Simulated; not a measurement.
A first try at a single point in a Gaussian basis of CH6AsNO, SMILES NC[AsH]O, using the program's Python interface.

The script, `energy.py`:
```python
"""Electronic structure of the CH6AsNO molecule."""

import json
import sys

import dft as az
import numpy as np

geometry_ang = [
    ("N", (-0.1375, 1.532, 0.8126)),
    ("C", (-0.2718, 0.1312, 0.6179)),
    ("As", (1.164, -0.471, -0.5679)),
    ("O", (0.5341, -2.1373, -0.7358)),
    ("H", (-0.3894, 2.0219, -0.1372)),
    ("H", (-0.9553, 1.875, 1.4492)),
    ("H", (-0.1402, -0.3687, 1.6067)),
    ("H", (-1.2084, -0.1245, 0.1617)),
    ("H", (0.48, 0.0748, -1.7948)),
    ("H", (1.0077, -2.5846, -1.4095)),
]
geometry = az.Crystal.molecule()
for symbol, xyz in geometry_ang:
    geometry = geometry.atom(symbol, xyz)

calc = (
    geometry.calculation()
    .basis(gaussian="def2-SVPD")
    .functional("B3LYP")
    .spin("collinear", total=3)
    .forces()
)
try:
    data = calc.run(threads=1).report
except az.DftError as error:
    sys.exit(f"{type(error).__name__}: {error}")

for key in ("converged", "free_energy_ev", "reference_energy_ev", "n_frozen", "n_occupied", "n_virtual"):
    print(f"{key:22s} {data[key]}")

symbols = [site.symbol for site in geometry.cartesian_sites]
forces = np.array(data["forces_ev_ang"])
print("largest force", round(float(np.linalg.norm(forces, axis=1).max()), 4), "eV/A, rms", round(float(np.sqrt((forces ** 2).mean())), 4))

charges = data["charge_distribution"]
print("dipole moment", round(4.803205 * float(np.linalg.norm(charges["dipole_moment_e_ang"])), 3), "D")
print("Mulliken:", [(s, round(q, 3)) for s, q in zip(symbols, charges["mulliken_charges_e"])])
with open("ch6asno.json", "w") as handle:
    json.dump({k: data[k] for k in ("free_energy_ev", "reference_energy_ev", "n_occupied", "n_virtual")}, handle, indent=1)
```

```console
$ python energy.py
GaussianBasisError: a molecule whose nuclei and cores have a total charge of 60 cannot have a net charge of 0 together with 3 unpaired electrons
$ echo $?
1
```

Why does it end like this?

The fault: the count of unpaired electrons doesn't fit the count of electrons. The correction:

```diff
--- before
+++ after
@@ -28,3 +28,2 @@
     .functional("B3LYP")
-    .spin("collinear", total=3)
     .forces()
```

After the fix:

`python energy.py` gives:
```text
converged              True
free_energy_ev         -65503.21524095571
reference_energy_ev    -65503.21524095571
n_frozen               0
n_occupied             [30, 30]
n_virtual              [119, 119]
largest force 4.3571 eV/A, rms 1.1787
dipole moment 1.51 D
Mulliken: [('N', -0.25), ('C', 0.254), ('As', 0.645), ('O', -0.487), ('H', 0.125), ('H', 0.077), ('H', -0.168), ('H', -0.213), ('H', -0.026), ('H', 0.042)]
```

File `ch6asno.json` afterwards:
```json
{
 "free_energy_ev": -65503.21524095571,
 "reference_energy_ev": -65503.21524095571,
 "n_occupied": [
  30,
  30
 ],
 "n_virtual": [
  119,
  119
 ]
}
```

Total energies depend on the basis set; only differences at equal settings carry meaning. The geometry is a force-field or estimated start, not a minimum of this method, and the basis set is short of its limit. b3lyp holds the VWN-RPA fit, as in Gaussian; the form of ORCA and Turbomole is b3lyp5. Mulliken charges are unreliable in a basis with diffuse functions. Timing: 9.4 s on 1 thread of Arm Neoverse V2, on a shared host, peak memory 0.44 GiB.

(Lines on the test bed's own set-up are left out of the output.)
